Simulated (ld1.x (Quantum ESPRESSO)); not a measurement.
# Iodine: generating and testing a TM potential

Task: generate the file, and judge it by its errors in other configurations, its logarithmic derivatives, its ghosts and its cutoff.

Program: ld1.x (Quantum ESPRESSO) 7.5. Reference atom: PBEsol, scalar-relativistic, spherical and spin-unpolarised. All values are calculated.

## (1) The atom and the settings

The settings as typed:

- element: iodine (I, Z = 53)
- type: norm-conserving Troullier–Martins (Kleinman–Bylander form)
- frozen core: [Kr]
- valence charge: 17
- reference configuration: 4d10 5s2 5p5
- partial waves: 5s (bound): rc 1.45 bohr; 5p (bound): rc 2.15 bohr; 4d (bound): rc 1.30 bohr
- local potential: the d channel
- core correction: a·sin(br)/r model core inside 0.65 bohr

An earlier all-electron run gives the scale for the radii.

All-electron outer shells of the reference configuration (PBEsol, scalar-relativistic, ld1.x):

```tsv
shell	level (eV)	outermost node (bohr)	outermost maximum (bohr)
4s	-180.33	0.37	0.68
4p	-127.38	0.37	0.72
4d	-50.21	0.35	0.78
5s	-17.45	0.88	1.70
5p	-7.10	0.96	2.02
```

## (2) Generating the potential

The input, I.in:

```
 &input
   title='I', zed=53., rel=1, dft='PBESOL', iswitch=3,
   config='[Kr] 4d10 5s2 5p5',
   nld=3, rlderiv=2.35, eminld=-6.0, emaxld=5.0, deld=0.02
 /
 &inputp
   pseudotype=2, tm=.true., lloc=2,
   nlcc=.true., rcore=0.65,
   file_pseudopw='I.UPF', file_wfcaegen='ae.wfc', file_wfcncgen='nc.wfc', file_beta='beta', file_chi='chi'
 /
3
5S  1  0   2.00   0.00  1.45  1.45  0.0
5P  2  1   5.00   0.00  2.15  2.15  0.0
4D  3  2  10.00   0.00  1.30  1.30  0.0
 &test
   configts(1)='4d10 5s2 5p5'
 /
```

Run with:

```console
$ ld1.x < I.in > I.out
```

What the program wrote to I.out (without the banner and most projector matrices):

```text
     Program LD1 v.7.5
     --------------------------- All-electron run ----------------------------

     I
     scalar relativistic calculation

     atomic number is 53.00
     dft =PBESOL   lsd =0 sic =0 latt =0  beta=0.20 tr2=1.0E-14
     Exchange-correlation= PBESOL
                           (   1   4  10   8   0   0   0)
     mesh =1247 r(mesh) =  99.95380 a.u. xmin = -7.00 dx = 0.01250
     1 Ry =  13.60569312 eV, c = 137.03599908

     n l     nl                  e(Ry)          e(Ha)          e(eV)
     1 0     1S 1( 2.00)     -2423.1522     -1211.5761    -32968.6655
     2 0     2S 1( 2.00)      -374.4034      -187.2017     -5094.0174
     2 1     2P 1( 6.00)      -336.0910      -168.0455     -4572.7508
     3 0     3S 1( 2.00)       -75.5480       -37.7740     -1027.8832
     3 1     3P 1( 6.00)       -63.1349       -31.5674      -858.9936
     4 0     4S 1( 2.00)       -13.2540        -6.6270      -180.3301
     4 1     4P 1( 6.00)        -9.3621        -4.6811      -127.3785
     3 2     3D 1(10.00)       -44.5332       -22.2666      -605.9049
     4 2     4D 1(10.00)        -3.6904        -1.8452       -50.2098
     5 0     5S 1( 2.00)        -1.2824        -0.6412       -17.4481
     5 1     5P 1( 5.00)        -0.5217        -0.2608        -7.0974

     final scf error:  6.9E-15 reached in  24 iterations

     Etot =  -14226.855743 Ry,   -7113.427871 Ha, -193566.233338 eV

     Ekin =   14932.528507 Ry,    7466.264254 Ha,  203167.400422 eV
     Encl =  -34430.723132 Ry,  -17215.361566 Ha, -468453.852935 eV
     Eh   =    5627.370299 Ry,    2813.685150 Ha,   76564.273384 eV
     Exc  =    -356.031418 Ry,    -178.015709 Ha,   -4844.054210 eV

     normalization and overlap integrals

     s(1S/1S) =  1.000000  <r> =   0.0272  <r2> =    0.0010  r(max) =   0.0175
     s(2S/2S) =  1.000000  <r> =   0.1172  <r2> =    0.0162  r(max) =   0.0995
     s(2P/2P) =  1.000000  <r> =   0.1025  <r2> =    0.0128  r(max) =   0.0794
     s(3S/3S) =  1.000000  <r> =   0.3143  <r2> =    0.1129  r(max) =   0.2843
     s(3P/3P) =  1.000000  <r> =   0.3123  <r2> =    0.1131  r(max) =   0.2807
     s(4S/4S) =  1.000000  <r> =   0.7401  <r2> =    0.6189  r(max) =   0.6820
     s(4P/4P) =  1.000000  <r> =   0.7922  <r2> =    0.7153  r(max) =   0.7169
     s(3D/3D) =  1.000000  <r> =   0.2887  <r2> =    0.0986  r(max) =   0.2327
     s(4D/4D) =  1.000000  <r> =   0.9219  <r2> =    0.9959  r(max) =   0.7825
     s(5S/5S) =  1.000000  <r> =   1.9635  <r2> =    4.3733  r(max) =   1.6984
     s(5P/5P) =  1.000000  <r> =   2.4695  <r2> =    7.0537  r(max) =   2.0233

     ------------------------ End of All-electron run ------------------------

     --------------------- Generating NC pseudopotential ---------------------

      Generating local pot.: lloc=2, matching radius rcloc =   1.3000

      Computing core charge for nlcc:

       r > 0.66 : true rho core
       r < 0.66 : rho core = a sin(br)/r    a=  28.09  b=   3.25

      Integrated core pseudo-charge :  10.91

      Wfc   5S  rcut= 1.462  Using Troullier-Martins method

      Wfc   5P  rcut= 2.127  Using Troullier-Martins method

     ------------------- End of pseudopotential generation -------------------

     [... the all-electron block is printed once more ...]


     Computing logarithmic derivative in   2.33609
     Computing logarithmic derivative in   2.33609
     Computing the partial wave expansion
     R is outside the sphere for l=    0 j= 0.00
     R is outside the sphere for l=    1 j= 0.00
       no projector for channel:   2

     ---------------------- Testing the pseudopotential ----------------------

     I
     scalar relativistic calculation

     atomic number is 53.00   valence charge is 17.00
     dft =PBESOL   lsd =0 sic =0 latt =0  beta=0.20 tr2=1.0E-14
     mesh =1247 r(mesh) =  99.95380 xmin = -7.00 dx = 0.01250

     n l     nl             e AE (Ry)        e PS (Ry)    De AE-PS (Ry)
     3 2     4D   1(10.00)       -3.69035       -3.69038        0.00003
     1 0     5S   1( 2.00)       -1.28241       -1.28241       -0.00000
     2 1     5P   1( 5.00)       -0.52165       -0.52165        0.00000

     eps = 9.8E-15  iter = 23

     Etot =  -14226.855743 Ry,   -7113.427871 Ha, -193566.233338 eV
     Etotps =  -244.856473 Ry,    -122.428237 Ha,   -3331.442034 eV

     Ekin =     142.426630 Ry,      71.213315 Ha,    1937.813016 eV
     Encl =    -524.794820 Ry,    -262.397410 Ha,   -7140.197268 eV
     Ehrt =     183.510991 Ry,      91.755496 Ha,    2496.794234 eV
     Ecxc =     -53.037814 Ry,     -26.518907 Ha,    -721.616219 eV
     (Ecc =     -23.291752 Ry,     -11.645876 Ha,    -316.900424 eV)
     Epseu=       7.038539 Ry,       3.519270 Ha,      95.764203 eV

     ---------------------- End of pseudopotential test ----------------------
```

Wall time 1.9 s (1 thread of Neoverse-V2, shared host). (Generation and the later configuration tests together.)

Partial waves on a coarse radial grid (AE all-electron, PS pseudo):

```
r (bohr)    5p AE   5p PS
   0.108  -0.0400  0.0029
   0.215   0.2143  0.0115
   0.322   0.0904  0.0260
   0.430  -0.1507  0.0469
   0.538  -0.3053  0.0746
   0.645  -0.3326  0.1092
   0.752  -0.2632  0.1513
   0.860  -0.1370  0.2015
   0.968   0.0111  0.2591
   1.075   0.1575  0.3223
   1.182   0.2912  0.3897
   1.290   0.4071  0.4588
   1.398   0.5022  0.5253
   1.505   0.5763  0.5845
   1.612   0.6321  0.6340
   1.720   0.6718  0.6718
   1.828   0.6970  0.6969
   1.935   0.7101  0.7101
   2.042   0.7133  0.7133
   2.150   0.7084  0.7084
   2.258   0.6970  0.6970
   2.365   0.6807  0.6807
   2.472   0.6605  0.6605
   2.580   0.6373  0.6373
   2.688   0.6120  0.6120
   2.795   0.5857  0.5857
```

## (3) Transferability test

The input, I.test.in:

```
 &input
   title='I', zed=53., rel=1, dft='PBESOL', iswitch=2,
   config='[Kr] 4d10 5s2 5p5'
 /
 &test
   file_pseudo='I.UPF', nconf=8,
   configts(1)='4d10 5s2 5p5',
   configts(2)='4d10 5s2 5p4',
   configts(3)='4d10 5s2 5p3',
   configts(4)='4d10 5s2 5p2',
   configts(5)='4d10 5s2 5p1',
   configts(6)='4d9 5s2 5p5',
   configts(7)='4d10 5s2 5p5.3',
   configts(8)='4d10 5s1 5p6'
 /
```

Run with:

```console
$ ld1.x < I.test.in > I.test.out
```

I.test.out, the pseudopotential blocks:

```text
     ---------------------- Testing the pseudopotential ----------------------

     I
     scalar relativistic calculation

     atomic number is 53.00   valence charge is 17.00
     dft =PBESOL   lsd =0 sic =0 latt =0  beta=0.20 tr2=1.0E-14
     mesh =1247 r(mesh) =  99.95380 xmin = -7.00 dx = 0.01250

     n l     nl             e AE (Ry)        e PS (Ry)    De AE-PS (Ry)
     3 2     4D   1(10.00)       -3.69035       -3.69038        0.00003
     1 0     5S   1( 2.00)       -1.28241       -1.28241       -0.00000
     2 1     5P   1( 5.00)       -0.52165       -0.52165        0.00000

     eps = 8.8E-15  iter = 24

     Etot =  -14226.855743 Ry,   -7113.427871 Ha, -193566.233339 eV
     Etotps =  -244.856472 Ry,    -122.428236 Ha,   -3331.442017 eV

     Ekin =     142.426631 Ry,      71.213316 Ha,    1937.813037 eV
     Encl =    -524.794819 Ry,    -262.397409 Ha,   -7140.197257 eV
     Ehrt =     183.510991 Ry,      91.755495 Ha,    2496.794221 eV
     Ecxc =     -53.037814 Ry,     -26.518907 Ha,    -721.616218 eV
     (Ecc =     -23.291752 Ry,     -11.645876 Ha,    -316.900424 eV)
     Epseu=       7.038539 Ry,       3.519269 Ha,      95.764199 eV

     ---------------------- End of pseudopotential test ----------------------

     ---------------------- Testing the pseudopotential ----------------------

     I
     [...]
     n l     nl             e AE (Ry)        e PS (Ry)    De AE-PS (Ry)
     3 2     4D   1(10.00)       -4.39184       -4.38710       -0.00473
     1 0     5S   1( 2.00)       -1.93353       -1.93299       -0.00054
     2 1     5P   1( 4.00)       -1.13018       -1.12993       -0.00025

     eps = 9.6E-15  iter = 16

     Etot =  -14226.036179 Ry,   -7113.018090 Ha, -193555.082609 eV
     Etotps =  -244.036784 Ry,    -122.018392 Ha,   -3320.289600 eV
     dEtot_ae =       0.819563 Ry
     dEtot_ps =       0.819687 Ry,   Delta E=      -0.000124 Ry

     [...]
     ---------------------- End of pseudopotential test ----------------------

     ---------------------- Testing the pseudopotential ----------------------

     I
     [...]
     n l     nl             e AE (Ry)        e PS (Ry)    De AE-PS (Ry)
     3 2     4D   1(10.00)       -5.18416       -5.17162       -0.01254  !
     1 0     5S   1( 2.00)       -2.65186       -2.65045       -0.00141
     2 1     5P   1( 3.00)       -1.80279       -1.80203       -0.00077

     eps = 9.0E-15  iter = 15

     Etot =  -14224.574753 Ry,   -7112.287377 Ha, -193535.198896 eV
     Etotps =  -242.575441 Ry,    -121.287720 Ha,   -3300.407003 eV
     dEtot_ae =       2.280989 Ry
     dEtot_ps =       2.281031 Ry,   Delta E=      -0.000042 Ry

     [...]
     ---------------------- End of pseudopotential test ----------------------

     ---------------------- Testing the pseudopotential ----------------------

     I
     [...]
     n l     nl             e AE (Ry)        e PS (Ry)    De AE-PS (Ry)
     3 2     4D   1(10.00)       -6.05132       -6.02773       -0.02359  !
     1 0     5S   1( 2.00)       -3.42221       -3.41963       -0.00258
     2 1     5P   1( 2.00)       -2.52540       -2.52386       -0.00154

     eps = 2.2E-16  iter = 16

     Etot =  -14222.414945 Ry,   -7111.207473 Ha, -193505.813214 eV
     Etotps =  -240.416173 Ry,    -120.208087 Ha,   -3271.028678 eV
     dEtot_ae =       4.440797 Ry
     dEtot_ps =       4.440299 Ry,   Delta E=       0.000499 Ry

     [...]
     ---------------------- End of pseudopotential test ----------------------

     ---------------------- Testing the pseudopotential ----------------------

     I
     [...]
     n l     nl             e AE (Ry)        e PS (Ry)    De AE-PS (Ry)
     3 2     4D   1(10.00)       -6.98315       -6.94511       -0.03804  !
     1 0     5S   1( 2.00)       -4.23395       -4.23007       -0.00388
     2 1     5P   1( 1.00)       -3.28763       -3.28516       -0.00247

     eps = 5.3E-15  iter = 16

     Etot =  -14219.512137 Ry,   -7109.756068 Ha, -193466.318488 eV
     Etotps =  -237.514559 Ry,    -118.757279 Ha,   -3231.550198 eV
     dEtot_ae =       7.343606 Ry
     dEtot_ps =       7.341913 Ry,   Delta E=       0.001693 Ry

     [...]
     ---------------------- End of pseudopotential test ----------------------

     ---------------------- Testing the pseudopotential ----------------------

     I
     [...]
     n l     nl             e AE (Ry)        e PS (Ry)    De AE-PS (Ry)
     3 2     4D   1( 9.00)       -4.89000       -4.94017        0.05017  !
     1 0     5S   1( 2.00)       -2.09185       -2.09446        0.00261
     2 1     5P   1( 5.00)       -1.23507       -1.22828       -0.00679  !

     eps = 9.9E-15  iter = 21

     Etot =  -14222.579334 Ry,   -7111.289667 Ha, -193508.049836 eV
     Etotps =  -240.553507 Ry,    -120.276753 Ha,   -3272.897191 eV
     dEtot_ae =       4.276409 Ry
     dEtot_ps =       4.302965 Ry,   Delta E=      -0.026557 Ry

     [...]
     ---------------------- End of pseudopotential test ----------------------

     ---------------------- Testing the pseudopotential ----------------------

     I
     [...]
     n l     nl             e AE (Ry)        e PS (Ry)    De AE-PS (Ry)
     3 2     4D   1(10.00)       -3.50157       -3.50247        0.00090
     1 0     5S   1( 2.00)       -1.10389       -1.10399        0.00010
     2 1     5P   1( 5.30)       -0.35491       -0.35495        0.00004

     eps = 5.5E-15  iter = 23

     Etot =  -14226.986977 Ry,   -7113.493489 Ha, -193568.018880 eV
     Etotps =  -244.987748 Ry,    -122.493874 Ha,   -3333.228118 eV
     dEtot_ae =      -0.131235 Ry
     dEtot_ps =      -0.131276 Ry,   Delta E=       0.000041 Ry

     [...]
     ---------------------- End of pseudopotential test ----------------------

     ---------------------- Testing the pseudopotential ----------------------

     I
     [...]
     n l     nl             e AE (Ry)        e PS (Ry)    De AE-PS (Ry)
     3 2     4D   1(10.00)       -3.78644       -3.79338        0.00695  !
     1 0     5S   1( 1.00)       -1.33546       -1.33597        0.00050
     2 1     5P   1( 6.00)       -0.56078       -0.56058       -0.00020

     eps = 3.6E-15  iter = 22

     Etot =  -14226.087998 Ry,   -7113.043999 Ha, -193555.787637 eV
     Etotps =  -244.088349 Ry,    -122.044175 Ha,   -3320.991173 eV
     dEtot_ae =       0.767745 Ry
     dEtot_ps =       0.768123 Ry,   Delta E=      -0.000378 Ry

     [...]
     ---------------------- End of pseudopotential test ----------------------
```

Excitation and ionisation energies from 4d10 5s2 5p5, with the error of the potential. The frozen-core shift comes from a second all-electron run, not shown, with the core orbitals held at their reference shape; it is that run's ΔE less the relaxed one.

| valence configuration | charge | ΔE all-electron (eV) | error AE − PS (meV) | frozen-core shift (meV) |
| --- | --- | --- | --- | --- |
| 4d10 5s2 5p4 | +1 | 11.151 | -1.7 | +2.3 |
| 4d10 5s2 5p3 | +2 | 31.034 | -0.6 | +7.3 |
| 4d10 5s2 5p2 | +3 | 60.420 | +6.8 | +17 |
| 4d10 5s2 5p1 | +4 | 99.915 | +23 | +34 |
| 4d9 5s2 5p5 | +1 | 58.184 | -361 | +178 |
| 4d10 5s2 5p5.3 | -0.3 | -1.786 | +0.6 | -0.3 |
| 4d10 5s1 5p6 | 0 | 10.446 | -5.1 | +0.4 |

## (4) Does it scatter like the atom?

Taken from the files of the generation run. The phase is arctan(r·u′/u) with u = r·R, unwrapped, with energies in Ry. A pole is an energy at which the radial function vanishes at the test radius. The pseudo phase is shifted by a multiple of π to meet the all-electron one at the reference energy. Levels narrower than the energy grid can be missing from the poles. The last column is the largest difference on the grid between −1 and +1 Ry.

| channel | radius (bohr) | reference (Ry) | poles AE | poles PS | window around the reference with phases within 0.05 rad (Ry) | largest difference near zero (rad) |
| --- | --- | --- | --- | --- | --- | --- |
| s | 2.34 | -1.28 | 0.22 | 0.18 | below 2.2 | 0.009 |
| p | 2.34 | -0.52 | 1.78 | 1.73 | below 4.3 | 0.002 |
| d | 2.34 | -3.69 | -3.64, 4.46 | -3.64, 4.49 | the whole range | 0.008 |

Phases (rad) along the scan:

```
E (Ry)    s AE    s PS    d AE    d PS
 -6.00   1.361   1.361   1.388   1.388
 -5.48   1.346   1.345   1.377   1.377
 -4.96   1.327   1.326   1.363   1.363
 -4.44   1.301   1.300   1.339   1.340
 -3.92   1.265   1.264   1.242   1.242
 -3.40   1.210   1.209  -1.735  -1.735
 -2.88   1.115   1.112  -1.792  -1.792
 -2.36   0.903   0.899  -1.825  -1.825
 -1.84   0.227   0.222  -1.860  -1.860
 -1.32  -0.927  -0.927  -1.905  -1.905
 -0.80  -1.337  -1.338  -1.969  -1.968
 -0.28  -1.490  -1.493  -2.072  -2.071
  0.24  -1.573  -1.579  -2.267  -2.264
  0.76  -1.630  -1.639  -2.708  -2.700
  1.28  -1.677  -1.693  -3.547  -3.534
  1.80  -1.721  -1.750  -4.146  -4.138
  2.32  -1.770  -1.826  -4.404  -4.400
  2.84  -1.832  -1.957  -4.534  -4.531
  3.36  -1.919  -2.292  -4.612  -4.610
  3.88  -2.065  -3.473  -4.667  -4.664
  4.40  -2.364  -4.301  -4.708  -4.706
  4.92  -3.042  -4.533  -4.744  -4.742
```

## (5) Plane-wave convergence, by spherical Bessel functions

This step uses the generator's waves and projectors in a separate script. Basis: spherical Bessel functions vanishing at 20 bohr, q² up to the cutoff; potential fixed at the reference.

All-electron valence levels (Ry): 5s -1.2824, 5p -0.5216, 4d -3.6904. The lowest levels of each channel (Ry) by cutoff; the last column sums, over occupied levels, occupation times the distance from the level at 400 Ry. A positive value at high cutoff is not a bound level.

```
cutoff (Ry)      s #1     s #2     p #1     p #2     d #1    f #1  Σ f·Δε (mRy)
          8   -1.2127  -0.0297  -0.5122   0.0292  -0.1454  0.1157       35636.5
         21   -9.0295  -1.2283  -0.5221   0.0291  -1.4284  0.1157       22730.2
         45  -14.7619  -1.2781  -5.3476  -0.5216  -3.1002  0.1157        5911.1
         70  -15.1682  -1.2812  -6.3350  -0.5216  -3.6187  0.1157         718.9
        110  -15.1852  -1.2820  -6.4671  -0.5216  -3.6895  0.1157           9.3
        120  -15.1852  -1.2822  -6.4672  -0.5216  -3.6900  0.1157           4.1
        180  -15.1888  -1.2824  -6.4685  -0.5216  -3.6903  0.1157           1.0
        230  -15.1890  -1.2824  -6.4688  -0.5216  -3.6904  0.1157           0.2
        400  -15.1890  -1.2824  -6.4688  -0.5216  -3.6904  0.1157           0.0
```

The sum stays within 10 mRy from 110 Ry and within 1 mRy from 180 Ry. The sum leaves out empty levels, which can need more. Ghost test: ghost states, bound below the all-electron valence or empty levels of the same l: s at -206.7 eV, p at -88.0 eV.

## (6) Outcome

```
                                                quantity                            value
               cutoffs for 10 and 1 mRy, occupied levels                110 Ry and 180 Ry
                                            bound ghosts  s at -206.66 eV, p at -88.01 eV
                            largest test error (AE − PS)        -361 meV, for 4d9 5s2 5p5
largest phase difference near zero energy, channels read                        0.009 rad
```

In words: A bound ghost (s, p) makes it unfit for use: electrons can fall into a state that the atom doesn't have. By total energies transferability is poor: the largest error is 361 meV on 58.2 eV, for 4d9 5s2 5p5. That test lies far up in energy; among those under 40 eV, nearer to bonding, the largest error is 5.1 meV. The potential is hard: the looser tolerance needs 110 Ry. The slowest occupied level is 4d: taken alone it needs 110 Ry to come within 1 mRy, against 80 Ry for 5s. Near zero energy the phases of the channels with partial waves agree within 0.009 rad.
